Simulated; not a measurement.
# YBe2Al2: a trial structure relaxed, part 3 of 3

Aim: relax a trial structure of YBe2Al2 and see where it ends.

DFT PBE, scalar-relativistic, plane waves, PAW.

## 5. Changing settings: ecutwfc 600 eV, xc revpbe, eigensolver.kind davidson

The input, input.yaml:

```yaml
crystal:
  lattice:
    - [3.0346151066, 0.0, 0.0]
    - [-1.5173075533, 2.628053773, 0.0]
    - [0.0, 0.0, 10.5681325925]
  atoms:
    - { symbol: "Y", position: [0.3333333333, 0.6666666667, 0.5951676793] }
    - { symbol: Be, position: [0.6666666667, 0.3333333333, 0.3749133004] }
    - { symbol: Be, position: [0.6666666667, 0.3333333333, 0.8188182753] }
    - { symbol: Al, position: [0.0, 0.0, 0.989379849] }
    - { symbol: Al, position: [0.3333333333, 0.6666666667, 0.2048133161] }
basis:
  ecutwfc: "600 eV"
kpoints:
  mp_grid: { grid: [12, 12, 4] }
hamiltonian:
  xc: revpbe
scf:
  occupations: { method: gaussian, width: 0.1 }
  eigensolver: { kind: davidson }
output:
  forces: true
  eigenvalues: true
  stress: true
```

Launch:

```console
$ dft run input.yaml --threads 1 --pin off --max-ram 2560MiB --backend cpu --events-out ev --progress --plain --runs-dir out
```

What it wrote, shortened:

```text
Warning: RAYON_NUM_THREADS=1 ignored (pool sized by the plan → 1); use --threads N
[...]
Pseudopotentials: kind: paw
Pseudopotential: Y, paw, valence charge 11, recommended cutoff 420 eV (normal), Y.paw
Pseudopotential: Be, paw, valence charge 2, recommended cutoff 420 eV (normal), Be.paw
Pseudopotential: Al, paw, valence charge 3, recommended cutoff 420 eV (normal), Al.paw
Functional definition: revPBE
[...]
Crystal: 5 atoms, lattice volume = 84.282 Å³
[...]
  atom   5  Al     0.00000000     0.00000000    -0.02704532
[...]
--- Stress (GPa, compression-positive) ---
        1.255735       0.000000      -0.000000
        0.000000       1.255735       0.000000
       -0.000000       0.000000       1.333256
  P = ⅓ Tr σ = 1.2816 GPa (12.816 kbar)
--- Band table (eV; the first three rows and the last of 69) ---
  k-point 0: bands = ["-33.9543", "-14.0231", "-13.0901", "-13.0901", "-1.8789", "-0.0406", "2.0144", "4.8470", "5.2461", "7.7537", "10.6326", "10.6326", "10.9812", "13.8864", "13.8864", "15.5192"]
[...]
```

Run time: 50 s. Hardware: 1 thread of Intel Xeon at 2.50GHz (Skylake/Cascade Lake), shared host; peak memory 0.4 GiB.

```
    run     ending   energy change  pressure (GPa)  gap (eV)  force (eV/Å)  cycles     time
 step 4  converged               -             0.0      0.00          0.00       -  2.4 min
variant  converged  not comparable             1.3      0.00          0.03      10     50 s
```

After a change of functional the difference of the totals has no physical meaning; the pressure goes from 0.0 to 1.3 GPa and the largest force goes from 0.00 to 0.03 eV/Å. The cutoff changed too.

## 6. Summary of results

What follows sums up all 3 parts. Changes of volume or cell count from the first structure of part 1.

| quantity | value |
| --- | --- |
| symmetry at the end (tolerance 0.05 Å) | space group P3m1 (No. 156) |
| conventional cell | a = 3.035 Å, b = 3.035 Å, c = 10.568 Å, α = 90.00°, β = 90.00°, γ = 120.00° |
| volume | 16.86 Å³/atom |
| energy over the elements | +0.41 eV/atom |
| gap on the mesh | none (metal) |

In words: The space group P3m1 (No. 156) is kept, and the volume per atom grows by 1.4 % from the first guess. With a positive formation energy it can't be a ground state. No finished test with a distortion of lower symmetry is shown, so the end may be a saddle point.
